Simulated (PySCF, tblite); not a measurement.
# C₅H₈BF: geometry, infrared bands and NMR shifts

Aim: predict the infrared bands and NMR shifts of C₅H₈BF (`FB/C=C\C1CC1`).

Computed with tblite 0.8.0 and PySCF 2.14.0, with density-fitted response routines of our own, on a single molecule in the gas phase. Atoms count from 0, in the outputs and in this text.

## (1) Starting geometry

15 atoms, charge 0, multiplicity 1; geometry from: force field or distance geometry start.

Bonds of the start (Å): F0–B1 1.43, B1–C2 1.54, C2–C3 1.33, C3–C4 1.46, C4–C5 1.44, C5–C6 1.50, C6–C4 1.52, B1–H7 1.20, C2–H8 1.08, C3–H9 1.11, C4–H10 1.13, C5–H11 1.13, C5–H12 1.10, C6–H13 1.13, C6–H14 1.09.

## (2) Geometry optimisation with GFN2-xTB

What the job is given:

```
{"job": {"kind": "relax", "xc": "GFN2-xTB", "basis": "xTB"}, "charge": 0, "multiplicity": 1}
F      1.965200     2.115900    -0.445200
B      2.063900     0.949800     0.384200
C      1.798700    -0.466400    -0.156000
C      0.609900    -0.850900    -0.608300
C     -0.609200    -0.056000    -0.633200
C     -1.277300     0.722000     0.373500
C     -1.711600    -0.698600     0.201000
H      1.922600     1.119900     1.558800
H      2.614000    -1.176100    -0.188700
H      0.536800    -1.900000    -0.968800
H     -0.915800     0.175400    -1.697200
H     -2.064600     1.446000     0.019900
H     -0.932400     0.973500     1.392200
H     -1.332100    -1.395300     1.001200
H     -2.672400    -0.951300    -0.255400
```

Run with:

```bash
$ OMP_NUM_THREADS=1 python probes_run.py task.json out
```

One launch serves the whole session: the jobs run in the order shown.

**Question.** This job is followed by: GFN2-xTB harmonic vibrations, gas phase; GIAO PBE0/pcSseg-1 NMR shielding, non-relativistic, gas phase. What will the session give for the following? strongest single infrared mode (GFN2-xTB); zero-point energy (GFN2-xTB); ¹³C shifts against TMS (PBE0/pcSseg-1, means over atoms taken as alike); ¹H shifts against TMS (PBE0/pcSseg-1, means over atoms taken as alike); ¹⁹F shifts against CFCl3 (PBE0/pcSseg-1); ¹¹B shifts against BF3·OEt2 (PBE0/pcSseg-1).

The runs gave:

```
                                                               quantity                                   value
                              strongest single infrared mode (GFN2-xTB)                   1625 cm⁻¹, 270 km/mol
                                           zero-point energy (GFN2-xTB)                           74.2 kcal/mol
¹³C shifts against TMS (PBE0/pcSseg-1, means over atoms taken as alike)            179.1, 129.3, 20.9, 12.5 ppm
 ¹H shifts against TMS (PBE0/pcSseg-1, means over atoms taken as alike)  6.17, 6.06, 5.36, 2.87, 1.02, 0.50 ppm
                               ¹⁹F shifts against CFCl3 (PBE0/pcSseg-1)                               -38.2 ppm
                            ¹¹B shifts against BF3·OEt2 (PBE0/pcSseg-1)                                46.0 ppm
```

In words: The optimisation took 176 steps and gained 1.128 eV; among the close pairs (by a distance rule), F0–B1 changed most, from 1.434 to 1.326 Å. All 39 modes are real, so the xTB geometry is a minimum. The strongest single mode, at 1625 cm⁻¹, moves mainly C3 and C2. GFN2-xTB is a fitted tight-binding method: band positions and strengths are rough. Its intensities can rank the bands wrongly. At PBE0/pcSseg-1: The largest span, 465 ppm, is at F0, where the paramagnetic term is -264 ppm.

Wall time with 15 atoms in the input: PBE0/pcSseg-1 NMR shielding in PySCF, 35 s, on one thread of Arm Neoverse N1. Time covers all that its run computed. The hosts were shared with other jobs.
